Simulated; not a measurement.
# doublet [TeF2]+ at 6 levels

We compute a comparison of 6 runs (U-r2SCAN0/STO-3G, U-revPBE/STO-3G, U-wB97X/STO-3G, UB2PLYP/STO-3G, UBHLYP/STO-3G, USVWN5/STO-3G) of doublet [TeF2]+. 

The calculation is run with an electronic-structure code.

49 further runs of the same task are left out: 14 that didn't finish, 35 set aside as unsound or not needed.

## 1. The molecule

The species is [TeF2]+ (3 atoms), meant as a doublet with charge +1. SMILES of the parent species: `F[Te]F`. The shape comes from GFN2-xTB, which is rough for such elements, and wasn't checked as a minimum. That shape belongs to the parent species and isn't relaxed for this state.

Bond lengths: Te1–F2 1.957 Å, Te1–F3 1.957 Å. Angles: F2–Te1–F3 90.3°.

## 2. The energy at U-r2SCAN0/STO-3G (run 1)

Contents of molecule.yaml:

```yaml
crystal:
  periodic: [false, false, false]
  atoms:
    - {symbol: Te, position_ang: [0.004940, -0.008070, -0.919920]}
    - {symbol: F, position_ang: [1.385420, -0.017500, 0.467790]}
    - {symbol: F, position_ang: [-1.390360, 0.025580, 0.452120]}
basis:
  gaussian: {orbitals: STO-3G}
accuracy: high
hamiltonian: {xc: {name: r2SCAN0}}
total_charge: 1
magnetization: {spin_polarized: true, initial_magnetization: 1}
```

Started as:

```
$ dft run molecule.yaml --threads 1 --pin off --max-ram 2610MiB --events-out events.jsonl --progress --plain --runs-dir runs
```

What it wrote:

```text
Warning: RAYON_NUM_THREADS=1 ignored (pool sized by the plan → 1); use --threads N
Functional definition: r2SCAN0
  name "r2SCAN0"
  parameter a = 0.25
  parameter k0 = 0.174
  parameter k1 = 0.065
  parameter a1 = 4.9479
  exchange = (1 - a)*r2scan_x(k0 = k0, k1 = k1, a1 = a1) + a*exact_x
  correlation = r2scan_c
540 factors; integrals over basis functions are off by at most 3.9e-9 eV
mean field evaluation 1: about -183559.1162 eV, gradient 2.5e1 eV
mean field evaluation 2: about -183545.2067 eV, gradient 4.4e1 eV
mean field evaluation 4: about -183566.5851 eV, gradient 2.9e-1 eV
mean field evaluation 8: about -183566.5452 eV, gradient 6.5e-2 eV
mean field evaluation 16: about -183566.5453 eV, gradient 1.2e-5 eV
mean field -183566.54534221 eV, -6745.9461154527 hartree, gradient 4.0e-8 eV, S^2 0.751000; 0 other end points of the search recorded, 0 dependent functions left out
reference -183566.54534254 eV, -6745.9461154650 hartree; 35, 34 occupied and 2, 3 virtual orbitals, 540 factors
Total energy: -183566.54534254 eV, -6745.9461154650 hartree
```

It took 9.9 s on 1 thread of Arm Neoverse V1, shared host; peak memory 0.27 GiB.

## 3. A single-point energy at U-revPBE/STO-3G (run 2)

Contents of in.yaml:

```yaml
crystal:
  periodic: [false, false, false]
  atoms:
    - {symbol: Te, position_ang: [0.004940, -0.008070, -0.919920]}
    - {symbol: F, position_ang: [1.385420, -0.017500, 0.467790]}
    - {symbol: F, position_ang: [-1.390360, 0.025580, 0.452120]}
basis:
  gaussian:
    orbitals: STO-3G
accuracy: high
magnetization:
  spin_polarized: true
  initial_magnetization: 1
total_charge: 1
hamiltonian:
  xc: {name: revPBE}
```

Started as:

```
$ dft run in.yaml --threads 1 --pin off --max-ram 2610MiB --events-out events.jsonl --progress --plain --runs-dir runs
```

What it wrote:

```text
Warning: RAYON_NUM_THREADS=1 ignored (pool sized by the plan → 1); use --threads N
Functional definition: revPBE
  name "revPBE"
  parameter kappa = 1.245
  parameter beta = 0.06672455060314922
  exchange = pbe_x(kappa = kappa, mu = beta*pi^2/3)
  correlation = pbe_c(beta = beta)
540 factors; integrals over basis functions are off by at most 3.9e-9 eV
mean field evaluation 1: about -183541.9262 eV, gradient 2.6e1 eV
mean field evaluation 2: about -183514.4037 eV, gradient 4.8e1 eV
mean field evaluation 4: about -183549.4573 eV, gradient 5.7e0 eV
mean field evaluation 8: about -183549.7368 eV, gradient 3.2e-2 eV
mean field evaluation 16: about -183549.6965 eV, gradient 2.8e-6 eV
mean field -183549.69649273 eV, -6745.3269316552 hartree, gradient 3.5e-8 eV, S^2 0.750168; 0 other end points of the search recorded, 0 dependent functions left out
reference -183549.69649429 eV, -6745.3269317125 hartree; 35, 34 occupied and 2, 3 virtual orbitals, 540 factors
Total energy: -183549.69649429 eV, -6745.3269317125 hartree
```

Run time: 3 s. Hardware: 1 thread of Arm Neoverse V1, shared host; peak memory 0.14 GiB.

Runs 3 to 5 aren't shown in full; the table further down has their settings and results.

## 4. A single-point energy at USVWN5/STO-3G (run 6)

Contents of job.yaml:

```yaml
crystal:
  periodic: [false, false, false]
  atoms:
    - {symbol: Te, position_ang: [0.004940, -0.008070, -0.919920]}
    - {symbol: F, position_ang: [1.385420, -0.017500, 0.467790]}
    - {symbol: F, position_ang: [-1.390360, 0.025580, 0.452120]}
basis:
  gaussian:
    orbitals: STO-3G
magnetization:
  spin_polarized: true
  initial_magnetization: 1
hamiltonian:
  xc: {name: SVWN5}
total_charge: 1
accuracy: high
```

Started as:

```
$ dft run job.yaml --threads 1 --pin off --max-ram 2610MiB --events-out events.jsonl --progress --plain --runs-dir runs
```

What it wrote:

```text
Warning: RAYON_NUM_THREADS=1 ignored (pool sized by the plan → 1); use --threads N
Functional definition: SVWN5
  name "SVWN5"
  exchange = slater_x
  correlation = vwn5_c
540 factors; integrals over basis functions are off by at most 3.9e-9 eV
mean field evaluation 1: about -183354.5212 eV, gradient 2.6e1 eV
mean field evaluation 2: about -183326.8372 eV, gradient 4.8e1 eV
mean field evaluation 4: about -183361.7353 eV, gradient 6.4e0 eV
mean field evaluation 8: about -183362.0409 eV, gradient 1.7e-1 eV
mean field evaluation 16: about -183362.0412 eV, gradient 1.4e-5 eV
mean field -183362.04124548 eV, -6738.4307285157 hartree, gradient 1.4e-8 eV, S^2 0.750063; 0 other end points of the search recorded, 0 dependent functions left out
reference -183362.04124668 eV, -6738.4307285598 hartree; 35, 34 occupied and 2, 3 virtual orbitals, 540 factors
Total energy: -183362.04124668 eV, -6738.4307285598 hartree
```

It took 1.7 s on 1 thread of Arm Neoverse V1, shared host; peak memory 0.12 GiB.

## 5. All runs side by side

```csv
run,level,frozen core orbitals,energy (Eh),⟨S²⟩,wall time
1,U-r2SCAN0/STO-3G,–,-6745.946115,0.751,9.9 s
2,U-revPBE/STO-3G,–,-6745.326932,0.750,3 s
3,U-wB97X/STO-3G,–,-6745.845774,0.751,16 s
4,UB2PLYP/STO-3G,20,-6745.011029,0.754,4.8 s
5,UBHLYP/STO-3G,–,-6745.835754,0.752,3.9 s
6,USVWN5/STO-3G,–,-6738.430729,0.750,1.7 s
```

## 6. What came out

| quantity | value |
| --- | --- |
| run 6: total energy | -6738.43073 Eh |
| run 6: ⟨S²⟩ | 0.750 |

Totals of different functionals can't be ranked against each other. In runs 1, 2, 3, 4, 5, 6 the basis is minimal, so the values are rough. In runs 1, 2, 3, 4, 5, 6 relativity is left out where basis or elements ask for it. All runs together took 39 s, the longest 16 s.
